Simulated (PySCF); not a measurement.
# C₆H₆N₆Pt (+2): ligand-field states

Aim: compute the ligand-field states of C₆H₆N₆Pt (+2).

Programs: PySCF 2.14.0, with routines of our own; each step states its level. All values are computed. Atoms count from 0.

### 1 The system as given

19 atoms, charge 2, states of the metal's open shell are computed; geometry from: model geometry, bond lengths from ionic radii.

### 2 Ligand-field states: state-averaged CASSCF

Job settings and geometry (Å):

```
{"job": {"kind": "lf", "basis": {"metal": "x2c-TZVPall", "ligand": "x2c-SVPall"}, "nevpt": true}, "charge": 2, "metal": "Pt", "open_shell": "d8"}
Pt     0.000000     0.000000     0.000000
N      1.569777    -0.906311     1.281718
C      2.382950    -1.375797     1.945671
H      3.146625    -1.816705     2.569209
N      0.000000     1.812622     1.281718
C      0.000000     2.751593     1.945671
H      0.000000     3.633409     2.569209
N     -1.569777    -0.906311     1.281718
C     -2.382950    -1.375797     1.945671
H     -3.146625    -1.816705     2.569209
N      1.569777     0.906311    -1.281718
C      2.382950     1.375797    -1.945671
H      3.146625     1.816705    -2.569209
N     -1.569777     0.906311    -1.281718
C     -2.382950     1.375797    -1.945671
H     -3.146625     1.816705    -2.569209
N     -0.000000    -1.812622    -1.281718
C     -0.000000    -2.751593    -1.945671
H     -0.000000    -3.633409    -2.569209
```

With the program's defaults for keys left out, this is: state-averaged CASSCF of the metal d shell, SC-NEVPT2 on the averaged canonical orbitals, state-interaction spin-orbit coupling.

The run is started by

```console
> OMP_NUM_THREADS=1 python lf_run.py task.json out
```

The driver reads the jobs from task.json and runs them one after another.

The log of the run (excerpt; [...] marks lines left out):

```text
basis functions 279, electrons 160, active (8e, 5o)
stage 1: DIIS on the effective Fock matrix, level shift 0.30
cycle   1  E = -18967.6168881721  dE = -1.897e+04  max|g| = 1.799e+00
cycle   2  E = -18969.0696020999  dE = -1.453e+00  max|g| = 6.768e-01
cycle   3  E = -18969.2383881383  dE = -1.688e-01  max|g| = 4.013e-01
cycle   4  E = -18969.5008113068  dE = -2.624e-01  max|g| = 8.770e-02
cycle   5  E = -18969.5469154257  dE = -4.610e-02  max|g| = 4.848e-02
cycle   6  E = -18969.5521595453  dE = -5.244e-03  max|g| = 2.997e-02
cycle   7  E = -18969.5539605777  dE = -1.801e-03  max|g| = 7.825e-03
cycle   8  E = -18969.5544565871  dE = -4.960e-04  max|g| = 3.613e-03
cycle   9  E = -18969.5544965264  dE = -3.994e-05  max|g| = 1.714e-03
cycle  10  E = -18969.5545067886  dE = -1.026e-05  max|g| = 1.307e-03
[... 10 cycles left out ...]
cycle  21  E = -18969.5545178305  dE = -4.660e-09  max|g| = 4.820e-05
cycle  22  E = -18969.5545178338  dE = -3.285e-09  max|g| = 3.993e-05
cycle  23  E = -18969.5545178362  dE = -2.383e-09  max|g| = 3.360e-05
cycle  24  E = -18969.5545178379  dE = -1.681e-09  max|g| = 2.815e-05
cycle  25  E = -18969.5545178391  dE = -1.211e-09  max|g| = 2.337e-05
cycle  26  E = -18969.5545178399  dE = -8.258e-10  max|g| = 1.971e-05
cycle  27  E = -18969.5545178405  dE = -5.311e-10  max|g| = 1.655e-05
cycle  28  E = -18969.5545178409  dE = -4.002e-10  max|g| = 1.375e-05
cycle  29  E = -18969.5545178411  dE = -2.656e-10  max|g| = 1.155e-05
cycle  30  E = -18969.5545178413  dE = -1.783e-10  max|g| = 9.676e-06
converged average energy = -18969.5545178413

 mult deg   label        CASSCF/cm-1   NEVPT2/cm-1
   3   1   3A2g                0.0           0.0
   1   2   1Eg             12174.9        9983.0
   1   1   1A1g            22166.5       18783.7
   3   3   3T2g            20484.4       23745.3
   3   3   3T1g            28230.6       30347.1
   1   3   1T2g            32199.5       33691.3
   1   3   1T1g            35598.5       36642.8
   3   3   3T1g            44511.2       49514.8
   1   2   1Eg             54257.1       58933.5
   1   3   1T2g            54432.7       59084.2
   1   1   1A1g            73100.6       73958.2

spin-orbit levels / cm-1
      0.00  x3  3A2g 0.94 3T2g 0.05
   9105.46  x2  1Eg 0.88 3T2g 0.09
  17768.76  x1  1A1g 0.81 3T1g 0.19
  22110.43  x2  3T2g 0.70 3T1g 0.26 1Eg 0.03
  22364.44  x3  3T2g 0.80 3T1g 0.13 1T1g 0.05
  25100.67  x3  3T2g 0.70 3T1g 0.16 1T2g 0.09
  27723.66  x1  3T2g 1.00
  32382.67  x3  3T1g 0.78 3T2g 0.17 1T1g 0.04
  32487.69  x1  3T1g 0.75 1A1g 0.19 3T1g 0.06
  32795.84  x3  3T1g 0.53 3T2g 0.21 1T2g 0.15
  35092.91  x2  3T1g 0.65 3T2g 0.18 1Eg 0.09
  35297.19  x3  1T2g 0.65 3T1g 0.29 3T1g 0.05
  39299.68  x3  1T1g 0.89 3T1g 0.08
  48889.90  x1  3T1g 0.86 1A1g 0.09 3T1g 0.04
  51760.44  x3  3T1g 0.96
  53160.06  x2  3T1g 0.90 1Eg 0.05 3T2g 0.04
  53662.25  x3  3T1g 0.75 1T2g 0.13 1T2g 0.09
  62590.47  x2  1Eg 0.91 3T1g 0.05 3T1g 0.03
  63040.70  x3  1T2g 0.85 3T1g 0.12
  79014.75  x1  1A1g 0.90 3T1g 0.08
```

Run time: 1.7 min. Hardware: 1 thread of Arm Neoverse V2, shared host; peak memory 0.99 GiB.

Warnings kept with the result: strongly covalent, metal-shell active space is small for this complex.

From this job:

| quantity | value |
| --- | --- |
| spin-orbit constant ζ | 4297 cm⁻¹ |

Powder susceptibility:

| T (K) | χT (cm³ K/mol) | μ(eff) |
| --- | --- | --- |
| 2 | 1.497 | 3.46 |
| 5 | 1.498 | 3.46 |
| 10 | 1.498 | 3.46 |
| 20 | 1.498 | 3.46 |
| 30 | 1.499 | 3.46 |
| 50 | 1.500 | 3.46 |
| 75 | 1.502 | 3.46 |
| 100 | 1.503 | 3.47 |
| 150 | 1.506 | 3.47 |
| 200 | 1.509 | 3.47 |
| 250 | 1.512 | 3.48 |
| 300 | 1.515 | 3.48 |

### 3 Ligand-field states: state-averaged CASSCF (polar angle and twist at [50, 60]°)

Job settings and geometry (Å):

```
{"job": {"kind": "lf", "basis": {"metal": "x2c-TZVPall", "ligand": "x2c-SVPall"}, "nevpt": true, "reuse": true}, "charge": 2, "metal": "Pt", "open_shell": "d8"}
Pt     0.000000     0.000000     0.000000
N      1.472779    -0.850309     1.426988
C      2.235705    -1.290785     2.166194
H      2.952192    -1.704449     2.860405
N      0.000000     1.700619     1.426988
C      0.000000     2.581570     2.166194
H      0.000000     3.408898     2.860405
N     -1.472779    -0.850309     1.426988
C     -2.235705    -1.290785     2.166194
H     -2.952192    -1.704449     2.860405
N      1.472779     0.850309    -1.426988
C      2.235705     1.290785    -2.166194
H      2.952192     1.704449    -2.860405
N     -1.472779     0.850309    -1.426988
C     -2.235705     1.290785    -2.166194
H     -2.952192     1.704449    -2.860405
N     -0.000000    -1.700619    -1.426988
C     -0.000000    -2.581570    -2.166194
H     -0.000000    -3.408898    -2.860405
```

With the program's defaults for keys left out, this is: state-averaged CASSCF of the metal d shell, SC-NEVPT2 on the averaged canonical orbitals, state-interaction spin-orbit coupling.

The log of the run:

```text
basis functions 279, electrons 160, active (8e, 5o)
start from the orbitals of the previous structure
stage 1: DIIS on the effective Fock matrix, level shift 0.30
cycle   1  E = -18963.0203217857  dE = -1.896e+04  max|g| = 9.146e+01
cycle   2  E = -18969.0099782254  dE = -5.990e+00  max|g| = 5.995e-01
cycle   3  E = -18969.4784482862  dE = -4.685e-01  max|g| = 2.271e-01
cycle   4  E = -18969.5383449740  dE = -5.990e-02  max|g| = 5.523e-02
cycle   5  E = -18969.5473407040  dE = -8.996e-03  max|g| = 2.603e-02
cycle   6  E = -18969.5491984641  dE = -1.858e-03  max|g| = 1.235e-02
cycle   7  E = -18969.5495868780  dE = -3.884e-04  max|g| = 6.483e-03
cycle   8  E = -18969.5497002238  dE = -1.133e-04  max|g| = 3.702e-03
cycle   9  E = -18969.5497533121  dE = -5.309e-05  max|g| = 2.070e-03
cycle  10  E = -18969.5497612764  dE = -7.964e-06  max|g| = 1.107e-03
cycle  11  E = -18969.5497662914  dE = -5.015e-06  max|g| = 5.504e-04
cycle  12  E = -18969.5497672501  dE = -9.587e-07  max|g| = 2.833e-04
cycle  13  E = -18969.5497674804  dE = -2.302e-07  max|g| = 1.772e-04
cycle  14  E = -18969.5497675801  dE = -9.977e-08  max|g| = 1.184e-04
cycle  15  E = -18969.5497676268  dE = -4.668e-08  max|g| = 6.942e-05
cycle  16  E = -18969.5497676459  dE = -1.904e-08  max|g| = 3.771e-05
cycle  17  E = -18969.5497676526  dE = -6.727e-09  max|g| = 2.092e-05
cycle  18  E = -18969.5497676541  dE = -1.481e-09  max|g| = 1.313e-05
cycle  19  E = -18969.5497676547  dE = -6.221e-10  max|g| = 1.032e-05
cycle  20  E = -18969.5497676549  dE = -2.619e-10  max|g| = 4.563e-06
converged average energy = -18969.5497676549

 mult deg   label        CASSCF/cm-1   NEVPT2/cm-1
   3   1   3A2g                0.0           0.0
   1   2   1Eg             12127.2        9948.9
   1   1   1A1g            22023.2       18690.5
   3   2   3Eg             20257.4       23550.4
   3   1   3A1g            20294.6       23603.4
   3   1   3A2g            26821.3       29217.7
   3   2   3Eg             28559.9       30595.0
   1   2   1Eg             31710.8       33249.4
   1   1   1A1g            32288.2       33827.6
   1   2   1Eg             35349.8       36466.5
   1   1   1A2g            35441.4       36482.1
   3   2   3Eg             43488.4       48744.4
   3   1   3A2g            45493.1       50198.8
   1   1   1A1g            52873.6       57706.0
   1   2   1Eg             54017.7       58751.2
   1   2   1Eg             54671.7       59302.8
   1   1   1A1g            72805.4       73706.7

spin-orbit levels / cm-1
      0.00  x1  3A2g 0.93 3Eg 0.05
     62.85  x2  3A2g 0.94
   9120.52  x2  1Eg 0.88 3Eg 0.06
  17756.88  x1  1A1g 0.80 3Eg 0.13 3A2g 0.06
  21715.64  x2  3A1g 0.40 3Eg 0.31 3A2g 0.20
  22244.51  x2  3Eg 0.77 3Eg 0.16
  22674.02  x1  3A1g 0.59 3Eg 0.23 3Eg 0.11
  24794.78  x2  3Eg 0.43 3A1g 0.28 3Eg 0.13
  25239.65  x1  3Eg 0.68 3A2g 0.15 1A1g 0.08
  27597.60  x1  3Eg 0.72 3A1g 0.28
  31861.35  x1  3A2g 0.59 3Eg 0.14 1A1g 0.11
  32021.87  x2  3Eg 0.38 3A2g 0.37 3Eg 0.14
  32618.75  x1  3Eg 0.78 3A1g 0.12 1A2g 0.05
  32629.90  x2  3Eg 0.38 1Eg 0.18 3A1g 0.13
  33102.20  x1  3Eg 0.68 3Eg 0.09 1A1g 0.08
  34681.33  x2  3Eg 0.49 1Eg 0.17 3A2g 0.09
  35225.84  x1  1A1g 0.71 3A2g 0.14 3Eg 0.07
  35406.61  x2  1Eg 0.41 3Eg 0.29 3A2g 0.14
  39139.15  x1  1A2g 0.88 3Eg 0.09
  39245.98  x2  1Eg 0.89 3Eg 0.06
  48623.47  x1  3Eg 0.64 3A2g 0.22 1A1g 0.09
  50755.84  x1  3Eg 0.95 1A2g 0.03
  51559.49  x2  3Eg 0.82 3A2g 0.11
  53168.17  x1  3A2g 0.53 3Eg 0.18 1A1g 0.17
  53192.87  x2  3A2g 0.63 3Eg 0.29 1Eg 0.03
  53649.80  x2  3Eg 0.60 3A2g 0.18 1Eg 0.11
  62042.20  x1  1A1g 0.81 3A2g 0.11 3Eg 0.04
  62434.85  x2  1Eg 0.81 1Eg 0.11 3Eg 0.03
  63187.61  x2  1Eg 0.76 1Eg 0.10 3Eg 0.08
  78837.49  x1  1A1g 0.90 3Eg 0.04 3A2g 0.04
```

It took 67 s on 1 thread of Arm Neoverse V2, shared host; peak memory 0.99 GiB.

Warnings kept with the result: strongly covalent, metal-shell active space is small for this complex.

Key values:

| quantity | value |
| --- | --- |
| spin-orbit constant ζ | 4294 cm⁻¹ |

Powder susceptibility:

| T (K) | χT (cm³ K/mol) | μ(eff) |
| --- | --- | --- |
| 2 | 0.068 | 0.73 |
| 20 | 0.669 | 2.31 |
| 100 | 1.438 | 3.39 |
| 300 | 1.510 | 3.48 |

### 4 Ligand-field states: state-averaged CASSCF (polar angle and twist at [59, 60]°)

Job settings and geometry (Å):

```
{"job": {"kind": "lf", "basis": {"metal": "x2c-TZVPall", "ligand": "x2c-SVPall"}, "nevpt": true, "reuse": true}, "charge": 2, "metal": "Pt", "open_shell": "d8"}
Pt     0.000000     0.000000     0.000000
N      1.647970    -0.951456     1.143385
C      2.501648    -1.444327     1.735678
H      3.303363    -1.907197     2.291919
N      0.000000     1.902911     1.143385
C      0.000000     2.888654     1.735678
H      0.000000     3.814394     2.291919
N     -1.647970    -0.951456     1.143385
C     -2.501648    -1.444327     1.735678
H     -3.303363    -1.907197     2.291919
N      1.647970     0.951456    -1.143385
C      2.501648     1.444327    -1.735678
H      3.303363     1.907197    -2.291919
N     -1.647970     0.951456    -1.143385
C     -2.501648     1.444327    -1.735678
H     -3.303363     1.907197    -2.291919
N     -0.000000    -1.902911    -1.143385
C     -0.000000    -2.888654    -1.735678
H     -0.000000    -3.814394    -2.291919
```

With the program's defaults for keys left out, this is: state-averaged CASSCF of the metal d shell, SC-NEVPT2 on the averaged canonical orbitals, state-interaction spin-orbit coupling.

The log of the run:

```text
basis functions 279, electrons 160, active (8e, 5o)
start from the orbitals of the previous structure
stage 1: DIIS on the effective Fock matrix, level shift 0.30
cycle   1  E = -18955.3739230187  dE = -1.896e+04  max|g| = 1.169e+02
cycle   2  E = -18968.1168147459  dE = -1.274e+01  max|g| = 7.458e-01
cycle   3  E = -18969.3030819765  dE = -1.186e+00  max|g| = 2.885e-01
cycle   4  E = -18969.4998267429  dE = -1.967e-01  max|g| = 1.251e-01
cycle   5  E = -18969.5369579664  dE = -3.713e-02  max|g| = 6.004e-02
cycle   6  E = -18969.5477228994  dE = -1.076e-02  max|g| = 3.107e-02
cycle   7  E = -18969.5499274970  dE = -2.205e-03  max|g| = 1.587e-02
cycle   8  E = -18969.5506307230  dE = -7.032e-04  max|g| = 8.822e-03
cycle   9  E = -18969.5508894152  dE = -2.587e-04  max|g| = 4.879e-03
cycle  10  E = -18969.5509463437  dE = -5.693e-05  max|g| = 2.434e-03
cycle  11  E = -18969.5509716658  dE = -2.532e-05  max|g| = 1.133e-03
cycle  12  E = -18969.5509796530  dE = -7.987e-06  max|g| = 6.432e-04
cycle  13  E = -18969.5509822292  dE = -2.576e-06  max|g| = 4.330e-04
cycle  14  E = -18969.5509830190  dE = -7.899e-07  max|g| = 3.051e-04
cycle  15  E = -18969.5509833902  dE = -3.711e-07  max|g| = 2.409e-04
cycle  16  E = -18969.5509836498  dE = -2.596e-07  max|g| = 1.636e-04
cycle  17  E = -18969.5509837506  dE = -1.008e-07  max|g| = 1.250e-04
cycle  18  E = -18969.5509838012  dE = -5.063e-08  max|g| = 9.122e-05
cycle  19  E = -18969.5509838298  dE = -2.855e-08  max|g| = 6.168e-05
cycle  20  E = -18969.5509838406  dE = -1.079e-08  max|g| = 4.588e-05
cycle  21  E = -18969.5509838456  dE = -5.031e-09  max|g| = 3.162e-05
cycle  22  E = -18969.5509838483  dE = -2.670e-09  max|g| = 2.168e-05
cycle  23  E = -18969.5509838494  dE = -1.110e-09  max|g| = 1.647e-05
cycle  24  E = -18969.5509838499  dE = -5.457e-10  max|g| = 1.297e-05
cycle  25  E = -18969.5509838502  dE = -2.765e-10  max|g| = 1.031e-05
cycle  26  E = -18969.5509838503  dE = -1.492e-10  max|g| = 9.076e-06
converged average energy = -18969.5509838503

 mult deg   label        CASSCF/cm-1   NEVPT2/cm-1
   3   1   3A2g                0.0           0.0
   1   2   1Eg             12125.3        9947.5
   1   1   1A1g            22011.4       18682.0
   3   1   3A1g            20320.3       23593.3
   3   2   3Eg             20305.1       23604.0
   3   2   3Eg             27448.8       29739.6
   3   1   3A2g            29165.1       31004.9
   1   1   1A1g            31876.4       33349.8
   1   2   1Eg             31990.9       33543.3
   1   2   1Eg             35430.6       36498.5
   1   1   1A2g            35402.9       36520.8
   3   1   3A2g            42957.0       48419.6
   3   2   3Eg             44894.6       49756.3
   1   2   1Eg             53667.1       58420.9
   1   2   1Eg             54127.4       58811.5
   1   1   1A1g            55101.5       59705.1
   1   1   1A1g            72880.5       73768.8

spin-orbit levels / cm-1
      0.00  x2  3A2g 0.94
      2.70  x1  3A2g 0.94 3Eg 0.05
   9081.50  x2  1Eg 0.88 3Eg 0.06 3A1g 0.03
  17717.65  x1  1A1g 0.80 3Eg 0.13 3A2g 0.06
  21762.74  x1  3A1g 0.48 3Eg 0.31 3Eg 0.14
  21834.86  x2  3Eg 0.61 3Eg 0.24 3A1g 0.08
  22562.61  x2  3Eg 0.57 3A1g 0.25 3A2g 0.08
  24528.57  x1  3Eg 0.70 1A1g 0.09 3Eg 0.09
  25132.89  x2  3A1g 0.42 3Eg 0.28 3Eg 0.14
  27589.57  x1  3Eg 0.60 3A1g 0.40
  31936.94  x1  3Eg 0.78 3A1g 0.11 3Eg 0.07
  31962.83  x1  3Eg 0.61 3Eg 0.12 1A1g 0.11
  32334.82  x2  3Eg 0.41 3A2g 0.35 3Eg 0.15
  32572.87  x2  3Eg 0.48 3Eg 0.12 1Eg 0.11
  33061.29  x1  3A2g 0.55 1A1g 0.16 3Eg 0.10
  34666.16  x2  3A2g 0.33 3Eg 0.21 1Eg 0.18
  35293.21  x1  1A1g 0.58 3A2g 0.27 3Eg 0.10
  35373.90  x2  1Eg 0.47 3Eg 0.37 3Eg 0.04
  39187.14  x2  1Eg 0.87 3A2g 0.06
  39227.00  x1  1A2g 0.91 3Eg 0.06
  48662.38  x1  3Eg 0.52 3A2g 0.34 1A1g 0.09
  51025.89  x2  3A2g 0.68 3Eg 0.26
  52299.52  x1  3Eg 0.97
  52913.29  x2  3Eg 0.82 1Eg 0.07
  53543.69  x2  3Eg 0.62 3A2g 0.18 1Eg 0.08
  53755.20  x1  3A2g 0.47 3Eg 0.31 1A1g 0.11
  62362.11  x2  1Eg 0.76 1Eg 0.13 3A2g 0.03
  62652.66  x2  1Eg 0.70 1Eg 0.15 3Eg 0.10
  63394.31  x1  1A1g 0.88 3A2g 0.06 3Eg 0.04
  78855.36  x1  1A1g 0.90 3Eg 0.06
```

It took 78 s on 1 thread of Arm Neoverse V2, shared host; peak memory 0.97 GiB.

Warnings kept with the result: strongly covalent, metal-shell active space is small for this complex.

Key values:

| quantity | value |
| --- | --- |
| spin-orbit constant ζ | 4295 cm⁻¹ |

Powder susceptibility:

| T (K) | χT (cm³ K/mol) | μ(eff) |
| --- | --- | --- |
| 2 | 1.328 | 3.26 |
| 20 | 1.496 | 3.46 |
| 100 | 1.503 | 3.47 |
| 300 | 1.515 | 3.48 |

### 5 Ligand-field states: state-averaged CASSCF (polar angle and twist at [54.7356, 45]°)

Job settings and geometry (Å):

```
{"job": {"kind": "lf", "basis": {"metal": "x2c-TZVPall", "ligand": "x2c-SVPall"}, "nevpt": true, "reuse": true}, "charge": 2, "metal": "Pt", "open_shell": "d8"}
Pt     0.000000     0.000000     0.000000
N      1.674645    -0.693660     1.281718
C      2.542141    -1.052989     1.945671
H      3.356833    -1.390446     2.569209
N     -0.236595     1.797115     1.281718
C     -0.359155     2.728053     1.945671
H     -0.474255     3.602325     2.569209
N     -1.438050    -1.103454     1.281718
C     -2.182986    -1.675064     1.945671
H     -2.882577    -2.211879     2.569209
N      1.674645     0.693660    -1.281718
C      2.542141     1.052989    -1.945671
H      3.356833     1.390446    -2.569209
N     -1.438050     1.103454    -1.281718
C     -2.182986     1.675064    -1.945671
H     -2.882577     2.211879    -2.569209
N     -0.236595    -1.797115    -1.281718
C     -0.359155    -2.728053    -1.945671
H     -0.474255    -3.602325    -2.569209
```

Level: state-averaged CASSCF of the metal d shell, SC-NEVPT2 on the averaged canonical orbitals, state-interaction spin-orbit coupling.

The log of the run:

```text
basis functions 279, electrons 160, active (8e, 5o)
start from the orbitals of the previous structure
stage 1: DIIS on the effective Fock matrix, level shift 0.30
cycle   1  E = -18958.2039155962  dE = -1.896e+04  max|g| = 6.220e+01
cycle   2  E = -18968.5021077693  dE = -1.030e+01  max|g| = 6.362e-01
cycle   3  E = -18969.4054054136  dE = -9.033e-01  max|g| = 2.193e-01
cycle   4  E = -18969.5237217087  dE = -1.183e-01  max|g| = 6.871e-02
cycle   5  E = -18969.5468994180  dE = -2.318e-02  max|g| = 3.232e-02
cycle   6  E = -18969.5517080989  dE = -4.809e-03  max|g| = 1.607e-02
cycle   7  E = -18969.5528040719  dE = -1.096e-03  max|g| = 9.726e-03
cycle   8  E = -18969.5531147831  dE = -3.107e-04  max|g| = 5.269e-03
cycle   9  E = -18969.5532366584  dE = -1.219e-04  max|g| = 2.908e-03
cycle  10  E = -18969.5532630756  dE = -2.642e-05  max|g| = 1.496e-03
cycle  11  E = -18969.5532738799  dE = -1.080e-05  max|g| = 7.180e-04
cycle  12  E = -18969.5532763840  dE = -2.504e-06  max|g| = 4.091e-04
cycle  13  E = -18969.5532774673  dE = -1.083e-06  max|g| = 2.922e-04
cycle  14  E = -18969.5532778552  dE = -3.879e-07  max|g| = 1.843e-04
cycle  15  E = -18969.5532780120  dE = -1.569e-07  max|g| = 1.090e-04
cycle  16  E = -18969.5532780620  dE = -4.997e-08  max|g| = 6.357e-05
cycle  17  E = -18969.5532780790  dE = -1.700e-08  max|g| = 3.531e-05
cycle  18  E = -18969.5532780853  dE = -6.330e-09  max|g| = 1.824e-05
cycle  19  E = -18969.5532780871  dE = -1.764e-09  max|g| = 1.300e-05
cycle  20  E = -18969.5532780878  dE = -6.985e-10  max|g| = 1.026e-05
cycle  21  E = -18969.5532780881  dE = -3.274e-10  max|g| = 7.250e-06
converged average energy = -18969.5532780881

 mult deg   label        CASSCF/cm-1   NEVPT2/cm-1
   3   1   3A2                 0.0           0.0
   1   2   1E              12109.8        9934.4
   1   1   1A1             21936.5       18637.1
   3   1   3A1             19392.6       22513.7
   3   2   3E              19589.3       22763.3
   3   1   3A2             26574.2       28708.6
   3   2   3E              27468.8       29517.9
   1   1   1A1             31203.8       32533.0
   1   2   1E              31226.9       32617.0
   1   1   1A2             34547.2       35437.7
   1   2   1E              34702.8       35681.6
   3   1   3A2             42844.2       47417.7
   3   2   3E              42598.2       47420.9
   1   2   1E              52274.2       56651.2
   1   2   1E              52493.9       56975.1
   1   1   1A1             52670.7       57178.7
   1   1   1A1             71243.0       71843.3

spin-orbit levels / cm-1
      0.00  x1  3A2 0.93 3E 0.05
     17.66  x2  3A2 0.93
   9012.08  x2  1E 0.87 3E 0.06 3A1 0.03
  17533.27  x1  1A1 0.78 3E 0.14 3A2 0.07
  21004.61  x2  3A1 0.39 3E 0.30 3A2 0.18
  21324.39  x2  3E 0.77 3E 0.15 1E 0.03
  21464.83  x1  3A1 0.58 3E 0.22 3E 0.13
  23988.00  x2  3E 0.40 3A1 0.30 3E 0.13
  24343.69  x1  3E 0.68 3A2 0.13 1A1 0.09
  26735.04  x1  3E 0.72 3A1 0.28
  31237.38  x2  3A2 0.46 3E 0.32 3E 0.13
  31296.92  x1  3A2 0.54 1A1 0.15 3E 0.12
  31421.67  x1  3E 0.77 3A1 0.12 3E 0.05
  31816.83  x1  3E 0.53 3E 0.15 1A1 0.11
  31908.31  x2  3E 0.42 1E 0.18 3E 0.11
  34015.87  x1  1A1 0.65 3A2 0.17 3E 0.11
  34159.43  x2  3E 0.51 1E 0.12 3E 0.09
  34320.71  x2  1E 0.48 3E 0.26 3A2 0.13
  38183.09  x1  1A2 0.88 3E 0.09
  38392.08  x2  1E 0.89 3E 0.04 3A2 0.03
  47006.59  x1  3E 0.55 3A2 0.30 1A1 0.10
  49739.01  x1  3E 0.95
  49873.44  x2  3A2 0.49 3E 0.47
  51095.72  x2  3E 0.54 3A2 0.36 1E 0.03
  51498.25  x1  3A2 0.47 3E 0.26 1A1 0.13
  51844.48  x2  3E 0.68 1E 0.10 1E 0.07
  60440.25  x2  1E 0.84 1E 0.06 3E 0.05
  60955.56  x2  1E 0.81 3E 0.08 1E 0.04
  61272.81  x1  1A1 0.85 3A2 0.08 3E 0.03
  77016.58  x1  1A1 0.90 3E 0.05
```

It took 66 s on 1 thread of Arm Neoverse V2, shared host; peak memory 0.99 GiB.

Warnings kept with the result: strongly covalent, metal-shell active space is small for this complex.

From this job:

| quantity | value |
| --- | --- |
| spin-orbit constant ζ | 4285 cm⁻¹ |

Powder susceptibility:

| T (K) | χT (cm³ K/mol) | μ(eff) |
| --- | --- | --- |
| 2 | 0.240 | 1.39 |
| 20 | 1.376 | 3.32 |
| 100 | 1.516 | 3.48 |
| 300 | 1.533 | 3.50 |

(Part 1 of 2 ends here.)
